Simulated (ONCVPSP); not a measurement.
# An ONCV potential for Zn, from input to tests

Do these settings give a usable potential? It is generated, then checked for transferability, scattering, ghosts and hardness.

Program: ONCVPSP 4.0.1.1 (patched build). Reference atom: PBE, scalar-relativistic, spherical and spin-unpolarised. All values are calculated.

## 1. Settings

The settings as typed:

| Quantity | Value |
| --- | --- |
| element | zinc (Zn, Z = 30) |
| type | optimised norm-conserving Vanderbilt (ONCV) |
| frozen core | [Ar] |
| valence charge | 12 |
| reference configuration | 3d10 4s1.5 4p0.5 |
| partial waves | 4s: rc 1.75 bohr, ncon 4, nbas 7, qcut 3.7 1/bohr, 2 projectors, debl 2.3 Ha; 4p: rc 2.30 bohr, ncon 4, nbas 9, qcut 3.7 1/bohr, 3 projectors, debl 3.3 Ha; 3d: rc 1.04 bohr, ncon 4, nbas 8, qcut 11.8 1/bohr, 1 projector |
| local potential | polynomial inside 1.04 bohr (lpopt 4, dvloc0 4 Ha) |
| core correction | Teter function, fcfact 1.75, rcfact 1.75 |

The nodes and maxima of the atom's own shells, from an earlier all-electron run, set the scale for the radii.

All-electron outer shells of the reference configuration (PBE, scalar-relativistic, ld1.x):

```csv
shell,level (eV),outermost node (bohr),outermost maximum (bohr)
3s,-130.43,0.28,0.59
3p,-84.60,0.25,0.59
3d,-11.31,–,0.57
4s,-6.75,0.85,2.06
4p,-1.66,0.92,2.96
```

## 2. Generating the potential

File Zn.dat:

```
# ATOM AND REFERENCE CONFIGURATION
# atsym  z   nc   nv     iexc    psfile
  Zn 30.00    5    3        4      upf
#
#   n    l    f
    1    0    2.00
    2    0    2.00
    2    1    6.00
    3    0    2.00
    3    1    6.00
    3    2   10.00
    4    0    1.50
    4    1    0.50
#
# PSEUDOPOTENTIAL AND OPTIMIZATION
# lmax
    2
#
#   l,   rc,      ep,       ncon, nbas, qcut
    0    1.75    0.00    4    7    3.70
    1    2.30    0.00    4    9    3.70
    2    1.04    0.00    4    8   11.80
#
# LOCAL POTENTIAL
# lloc, lpopt,  rc(5),   dvloc0
    4    4    1.04    4.00
#
# VANDERBILT-KLEINMAN-BYLANDER PROJECTORs
# l, nproj, debl
    0    2    2.30
    1    3    3.30
    2    1    1.20
#
# MODEL CORE CHARGE
# icmod, fcfact, rcfact
    3    1.75    1.75
#
# LOG DERIVATIVE ANALYSIS
# epsh1, epsh2, depsh
   -2.00    5.00    0.02
#
# OUTPUT GRID
# rlmax, drl
    6.00    0.01
#
# TEST CONFIGURATIONS
# ncnf
    4
# nvcnf
#   n    l    f
    3
    3    2   10.00
    4    0    2.00
    4    1    0.00
#
    3
    3    2   10.00
    4    0    1.00
    4    1    0.00
#
    3
    3    2   10.00
    4    0    0.00
    4    1    0.00
#
    3
    3    2   10.00
    4    0    0.00
    4    1    1.00
#
```

On the command line:

```bash
$ oncvpsp.x < Zn.dat > Zn.out
```

What the program wrote to Zn.out (without the consistency checks and plot data):

```text
ONCVPSP  (Optimized Norm-Conservinng Vanderbilt PSeudopotential)
scalar-relativistic version 4.0.1.1, modified

#   n    l    f        energy (Ha)
    1    0    2.00    -3.5010843E+02
    2    0    2.00    -4.2609703E+01
    2    1    6.00    -3.6939289E+01
    3    0    2.00    -4.7930575E+00
    3    1    6.00    -3.1089741E+00
    3    2   10.00    -4.1579633E-01
    4    0    1.50    -2.4814112E-01
    4    1    0.50    -6.0968595E-02

Reference configufation results
  iterations    38
  all-electron total energy (Ha)   -1.79592736D+03

Begin loop to  construct optimized pseudo wave functions
and semi-local pseudopoentials for all angular momenta

   Wellstate for l =  0  n =  6
     eigenvalue =   2.0519
     asymptotic potential =   2.5519
     half-point radius =  3.9957

Calculating optimized projector #   1

 for l=   0

    Fraction of norm inside rc  0.205667
    Optimizing pswf for qcut=   3.70 a_B^-1,  ecut=   6.86 Ha
    Residual kinetic energy error=  5.30D-04 Ha

    Energy error per electron        Cutoff
         Ha          eV             Ha
         0.01000     0.27211        4.00
         0.00100     0.02721        6.33
         0.00010     0.00272       12.97
         0.00001     0.00027       27.00

Calculating optimized projector #   2

 for l=   0

    Fraction of norm inside rc  0.111509
    Optimizing pswf for qcut=   3.70 a_B^-1,  ecut=   6.86 Ha
    Residual kinetic energy error=  5.75D-03 Ha

    Energy error per electron        Cutoff
         Ha          eV             Ha
         0.01000     0.27211        6.40
         0.00100     0.02721       37.06
         0.00010     0.00272       55.29
         0.00001     0.00027       65.37

   Wellstate for l =  1  n =  7
     eigenvalue =   3.2390
     asymptotic potential =   3.7390
     half-point radius =  4.5323

   Wellstate for l =  1  n =  8
     eigenvalue =   6.5390
     asymptotic potential =   7.0390
     half-point radius =  3.9486

Calculating optimized projector #   1

 for l=   1

    Fraction of norm inside rc  0.154976
    Optimizing pswf for qcut=   3.70 a_B^-1,  ecut=   6.85 Ha
    Residual kinetic energy error=  3.38D-05 Ha

    Energy error per electron        Cutoff
         Ha          eV             Ha
         0.01000     0.27211        0.97
         0.00100     0.02721        1.87
         0.00010     0.00272        5.70
         0.00001     0.00027       16.01

Calculating optimized projector #   2

 for l=   1

    Fraction of norm inside rc  0.125369
    Optimizing pswf for qcut=   3.70 a_B^-1,  ecut=   6.85 Ha
    Residual kinetic energy error=  1.45D-02 Ha

    Energy error per electron        Cutoff
         Ha          eV             Ha
         0.01000     0.27211        7.07
         0.00100     0.02721       16.83
         0.00010     0.00272       59.12
         0.00001     0.00027       67.64

Calculating optimized projector #   3

 for l=   1

    Fraction of norm inside rc  0.122501
    Optimizing pswf for qcut=   3.70 a_B^-1,  ecut=   6.85 Ha
    Residual kinetic energy error=  1.58D-01 Ha

    Energy error per electron        Cutoff
         Ha          eV             Ha
         0.01000     0.27211       12.51
         0.00100     0.02721       24.64
         0.00010     0.00272       56.69
         0.00001     0.00027       81.59

Calculating optimized projector #   1

 for l=   2

    Fraction of norm inside rc  0.698715
    Optimizing pswf for qcut=  11.78 a_B^-1,  ecut=  69.41 Ha
    Residual kinetic energy error=  1.94D-03 Ha

    Energy error per electron        Cutoff
         Ha          eV             Ha
         0.01000     0.27211       60.87
         0.00100     0.02721       92.56
         0.00010     0.00272      215.09
         0.00001     0.00027      291.09

Construct Vanderbilt / Kleinmman-Bylander projectors

B matrix Hermiticity error, ll=   0
   1   2   -1.0159E-04

  Orthonormal projector coefficients  6.9501E+00  1.2035E+00

B matrix Hermiticity error, ll=   1
   1   2    6.4861E-05
   1   3   -4.7694E-05
   2   3    1.7100E-04

  Orthonormal projector coefficients  5.7788E+00  2.3754E+00  5.5480E-01

Model core correction analysis
  based on d2Exc/dn_idn_j

d2excae - all-electron derivatives

   -2.762596D-02   -6.449071D-03   -2.310914D-03
   -6.447817D-03   -3.389095D-02   -2.445872D-02
   -2.309835D-03   -2.445591D-02   -3.119327D-02

d2excps - pseudofunction derivatives with no core correction

   -4.406449D-02   -6.874031D-03   -2.361518D-03
   -6.872336D-03   -3.508964D-02   -2.486684D-02
   -2.360398D-03   -2.486488D-02   -3.135646D-02

rms 2nd derivative error    5.501401E-03

rmatch, rhocmatch    0.5936   38.8810

Teter function model core charge with specified parameters

d2excps - pseudofunction derivatives with core correction

   -3.286426D-02   -6.659945D-03   -2.308150D-03
   -6.658284D-03   -3.487839D-02   -2.481169D-02
   -2.307020D-03   -2.480970D-02   -3.134137D-02

rms 2nd derivative error    1.788089E-03

Pseudoatom total energy  -61.925927

Diagnostic tests using Vanderbilt-Kleinman-Bylander pseudopotentials
  1 or more projectors used as specified by nproj input data

   l    rcore       rmatch      e in        delta e   norm test  slope test

   0   1.7528529   1.8060734  -0.2481411  -0.0000004   1.0000190   1.0000114
   0   1.7528529   1.8060734   2.0518589   0.0000028   1.0002705   1.0002705

   1   2.3080892   2.3781678  -0.0609686   0.0000003   1.0000105   1.0000070
   1   2.3080892   2.3781678   3.2390314   0.0000519   1.0001754   1.0001754
   1   2.3080892   2.3781678   6.5390314   0.0000049   1.0003522   1.0003522

   2   1.0416484   1.0732751  -0.4157963  -0.0000054   0.9999992   1.0000142

 Testing for bound ghosts
   n   l    E NL Schr. Eq   E Basis Diag.   E Cutoff

   1   0       -0.248142       -0.229275     60.51

   2   1       -0.060968       -0.038647     93.43

   3   2       -0.415802       -0.405275    237.84

 Testing for highly-localized positive-energy ghosts
       l    <radius>/rc     E Basis Diag.   E Cutoff

       0        0.528315        3.725865     60.51  WARNING - GHOST(+)

Test configuration 0

   n   l     f        eae           eps        diff
   1   0  2.0000 -350.10842898
   2   0  2.0000  -42.60970290
   2   1  6.0000  -36.93928932
   3   0  2.0000   -4.79305754
   3   1  6.0000   -3.10897408
   3   2 10.0000   -0.41579633   -0.41580175   -5.42D-06
   4   0  1.5000   -0.24814112   -0.24814156   -4.33D-07
   4   1  0.5000   -0.06096859   -0.06096831    2.82D-07

    Total energies and differences
      AE_ref= -1.79592736D+03  AE_tst= -1.79592736D+03  dif=  0.00D+00
      PS_ref= -6.19259265D+01  PS_tst= -6.19259265D+01  dif= -4.54D-12
      PSP excitation error=  4.54D-12

Test configuration 1

   n   l     f        eae           eps        diff
   1   0  2.0000 -350.06445616
   2   0  2.0000  -42.56792348
   2   1  6.0000  -36.89736575
   3   0  2.0000   -4.74920109
   3   1  6.0000   -3.06498485
   3   2 10.0000   -0.37265387   -0.37324041   -5.87D-04
   4   0  2.0000   -0.21971926   -0.21969774    2.15D-05

    Total energies and differences
      AE_ref= -1.79592736D+03  AE_tst= -1.79601874D+03  dif= -9.14D-02
      PS_ref= -6.19259265D+01  PS_tst= -6.20173198D+01  dif= -9.14D-02
      PSP excitation error=  1.18D-05

Test configuration 2

   n   l     f        eae           eps        diff
   1   0  2.0000 -350.42135238
   2   0  2.0000  -42.91734076
   2   1  6.0000  -37.24740084
   3   0  2.0000   -5.10449800
   3   1  6.0000   -3.42081080
   3   2 10.0000   -0.72618666   -0.72436831    1.82D-03
   4   0  1.0000   -0.51441851   -0.51430850    1.10D-04

    Total energies and differences
      AE_ref= -1.79592736D+03  AE_tst= -1.79565534D+03  dif=  2.72D-01
      PS_ref= -6.19259265D+01  PS_tst= -6.16538964D+01  dif=  2.72D-01
      PSP excitation error= -1.05D-05

Test configuration 3

psatom: WARNING lschvkbb convergence error n,l,iter=   2   1   5
ea(ii),et,emin,emax -7.221124E-02 -7.943237E-02 -7.943237E-02 -7.943237E-02
run_config: WARNING for fully non-local PS atom, stg. 1
 WARNING no output for configuration 4

Test configuration 4

   n   l     f        eae           eps        diff
   1   0  2.0000 -350.48922911
   2   0  2.0000  -42.98114399
   2   1  6.0000  -37.31139262
   3   0  2.0000   -5.17234437
   3   1  6.0000   -3.48873551
   3   2 10.0000   -0.79188473   -0.78881618    3.07D-03
   4   1  1.0000   -0.31912637   -0.31897230    1.54D-04

    Total energies and differences
      AE_ref= -1.79592736D+03  AE_tst= -1.79542293D+03  dif=  5.04D-01
      PS_ref= -6.19259265D+01  PS_tst= -6.14215903D+01  dif=  5.04D-01
      PSP excitation error=  9.64D-05
```

Wall time 5.2 s (1 thread of Neoverse-N1, shared host).

Partial waves on a coarse radial grid (AE all-electron, PS pseudo):

| r (bohr) | 4s AE | 4s PS | 4p AE | 4p PS |
| --- | --- | --- | --- | --- |
| 0.115 | 0.1401 | 0.0064 | 0.0989 | 0.0019 |
| 0.230 | 0.0819 | 0.0163 | 0.0156 | 0.0075 |
| 0.345 | -0.1488 | 0.0325 | -0.1022 | 0.0171 |
| 0.460 | -0.2734 | 0.0570 | -0.1620 | 0.0308 |
| 0.575 | -0.2666 | 0.0906 | -0.1621 | 0.0482 |
| 0.690 | -0.1761 | 0.1335 | -0.1235 | 0.0693 |
| 0.805 | -0.0482 | 0.1851 | -0.0654 | 0.0937 |
| 0.920 | 0.0877 | 0.2445 | 0.0000 | 0.1215 |
| 1.035 | 0.2155 | 0.3095 | 0.0657 | 0.1523 |
| 1.150 | 0.3278 | 0.3773 | 0.1280 | 0.1854 |
| 1.265 | 0.4221 | 0.4441 | 0.1852 | 0.2198 |
| 1.380 | 0.4983 | 0.5060 | 0.2366 | 0.2545 |
| 1.495 | 0.5578 | 0.5596 | 0.2822 | 0.2890 |
| 1.610 | 0.6023 | 0.6025 | 0.3222 | 0.3228 |
| 1.725 | 0.6339 | 0.6339 | 0.3569 | 0.3551 |
| 1.840 | 0.6543 | 0.6543 | 0.3867 | 0.3849 |
| 1.955 | 0.6653 | 0.6653 | 0.4122 | 0.4112 |
| 2.070 | 0.6685 | 0.6685 | 0.4336 | 0.4333 |
| 2.185 | 0.6652 | 0.6652 | 0.4513 | 0.4513 |
| 2.300 | 0.6566 | 0.6566 | 0.4657 | 0.4657 |
| 2.415 | 0.6438 | 0.6438 | 0.4771 | 0.4771 |
| 2.530 | 0.6276 | 0.6276 | 0.4859 | 0.4859 |
| 2.645 | 0.6088 | 0.6088 | 0.4922 | 0.4922 |
| 2.760 | 0.5880 | 0.5880 | 0.4964 | 0.4964 |
| 2.875 | 0.5658 | 0.5658 | 0.4986 | 0.4986 |
| 2.990 | 0.5426 | 0.5426 | 0.4991 | 0.4991 |

Densities times 4π (e/bohr³); a dash where the program caps the true core:

| r (bohr) | pseudo valence | true core | model core |
| --- | --- | --- | --- |
| 0.115 | 0.9159 | – | 65.45 |
| 0.345 | 31.02 | 103 | 47.83 |
| 0.575 | 40.68 | 41.58 | 25.03 |
| 0.805 | 15.31 | 14.52 | 8.931 |
| 1.035 | 5.714 | 3.952 | 1.949 |
| 1.265 | 2.597 | 1.009 | 0.1973 |
| 1.495 | 1.315 | 0.2551 | 0.001976 |
| 1.725 | 0.739 | 0.06511 | 0.001439 |
| 1.955 | 0.4501 | 0.0169 | 0.000199 |
| 2.185 | 0.29 | 0.004458 | 4.35e-05 |
| 2.415 | 0.194 | 0.001195 | 3.077e-05 |
| 2.645 | 0.1331 | 0.0003247 | 1.166e-06 |
| 2.875 | 0.09292 | 8.928e-05 | 5.714e-06 |

## 3. The configuration tests of the same run

1 test gave no usable energy difference (3d10 4s0 4p0).

Excitation and ionisation energies from 3d10 4s1.5 4p0.5, with the error of the potential.

```csv
valence configuration,charge,ΔE all-electron (eV),error AE − PS (meV)
3d10 4s2 4p0,0,-2.487,+0.3
3d10 4s1 4p0,+1,7.402,-0.3
3d10 4s0 4p1,+1,13.726,+2.6
```

## 4. Logarithmic derivatives

Taken from the files of the generation run. The phase is arctan(r·R′/R) of the radial function R, unwrapped, with energies in Ha. A pole is an energy at which the radial function vanishes at the test radius. The pseudo phase is shifted by a multiple of π to meet the all-electron one at the reference energy. Levels narrower than the energy grid can be missing from the poles. The last column is the largest difference on the grid between −0.5 and +0.5 Ha.

| channel | radius (bohr) | reference (Ha) | poles AE | poles PS | window around the reference with phases within 0.05 rad (Ha) | largest difference near zero (rad) |
| --- | --- | --- | --- | --- | --- | --- |
| s | 1.77 | -0.25 | 2.73 | 2.71, 3.81 | below 3.5 | 0.001 |
| p | 2.34 | -0.06 | 1.39 | 1.39 | the whole range | 0.001 |
| d | 1.05 | -0.42 | 1.23 | 1.38 | below 2.5 | 0.006 |

Phases (rad) along the scan:

| E (Ha) | d AE | d PS | s AE | s PS |
| --- | --- | --- | --- | --- |
| -1.98 | 0.300 | 0.341 | 1.074 | 1.068 |
| -1.62 | -0.037 | -0.001 | 0.968 | 0.963 |
| -1.26 | -0.427 | -0.407 | 0.798 | 0.794 |
| -0.90 | -0.776 | -0.770 | 0.501 | 0.499 |
| -0.54 | -1.034 | -1.034 | 0.007 | 0.006 |
| -0.18 | -1.214 | -1.213 | -0.556 | -0.556 |
| 0.18 | -1.342 | -1.338 | -0.942 | -0.942 |
| 0.54 | -1.438 | -1.429 | -1.162 | -1.163 |
| 0.90 | -1.513 | -1.499 | -1.295 | -1.295 |
| 1.26 | -1.575 | -1.555 | -1.382 | -1.383 |
| 1.62 | -1.629 | -1.602 | -1.445 | -1.445 |
| 1.98 | -1.679 | -1.643 | -1.494 | -1.494 |
| 2.34 | -1.725 | -1.679 | -1.534 | -1.534 |
| 2.70 | -1.772 | -1.714 | -1.568 | -1.569 |
| 3.06 | -1.820 | -1.746 | -1.600 | -1.606 |
| 3.42 | -1.871 | -1.778 | -1.631 | -1.668 |
| 3.78 | -1.928 | -1.811 | -1.663 | -4.698 |
| 4.14 | -1.994 | -1.844 | -1.698 | -4.784 |
| 4.50 | -2.073 | -1.879 | -1.740 | -4.823 |
| 4.86 | -2.170 | -1.917 | -1.792 | -4.861 |

## 5. Plane-wave cutoff and ghosts

Read off the output, the cutoffs (Ha) at which the residual kinetic energy of the hardest occupied pseudo-wave falls to 1 and 0.1 mHa per electron: 93 Ha and 215 Ha.

The program's own ghost test: no bound ghost flagged; GHOST(+) flagged for s at 101.4 eV.

Cutoff (Ha) at which the first wave of each channel reaches a given error (Ha per electron):

| error | s | p | d |
| --- | --- | --- | --- |
| 1.0e-02 | 4.0 | 1.0 | 60.9 |
| 3.2e-03 | 5.1 | 1.4 | 66.5 |
| 1.0e-03 | 6.3 | 1.9 | 92.6 |
| 3.2e-04 | 7.6 | 4.5 | 190.5 |
| 1.0e-04 | 13.0 | 5.7 | 215.1 |
| 3.2e-05 | 21.7 | 7.2 | 233.0 |
| 1.0e-05 | 27.0 | 16.0 | 291.1 |

## 6. What came out

| quantity | value |
| --- | --- |
| cutoffs for 1 and 0.1 mHa per electron, occupied waves | 93 Ha and 215 Ha |
| bound ghosts | none found |
| GHOST(+) flags | s at 101 eV |
| largest test error (AE − PS) | +2.6 meV, for 3d10 4s0 4p1 (1 test unsolved) |
| largest phase difference near zero energy, channels read | 0.006 rad |
| rms error of d²Exc/dn², without and with the model core | 5.50 and 1.79 mHa |

**Reading.** The worst unpolarised test, 3d10 4s0 4p1, is off by 2.6 meV on 13.7 eV; by total energies transferability rates as very good where solved. Of the tests 1 gave no usable energy difference, which is a warning in itself. By its cutoff, 93 Ha for the looser tolerance, it is very hard. At the looser tolerance the 3d wave is the slowest; 4s needs 6 Ha. No bound ghost shows below the valence levels. Near zero energy the phases of the channels with partial waves agree within 0.006 rad. The program also flags highly localised states, GHOST(+) (s).
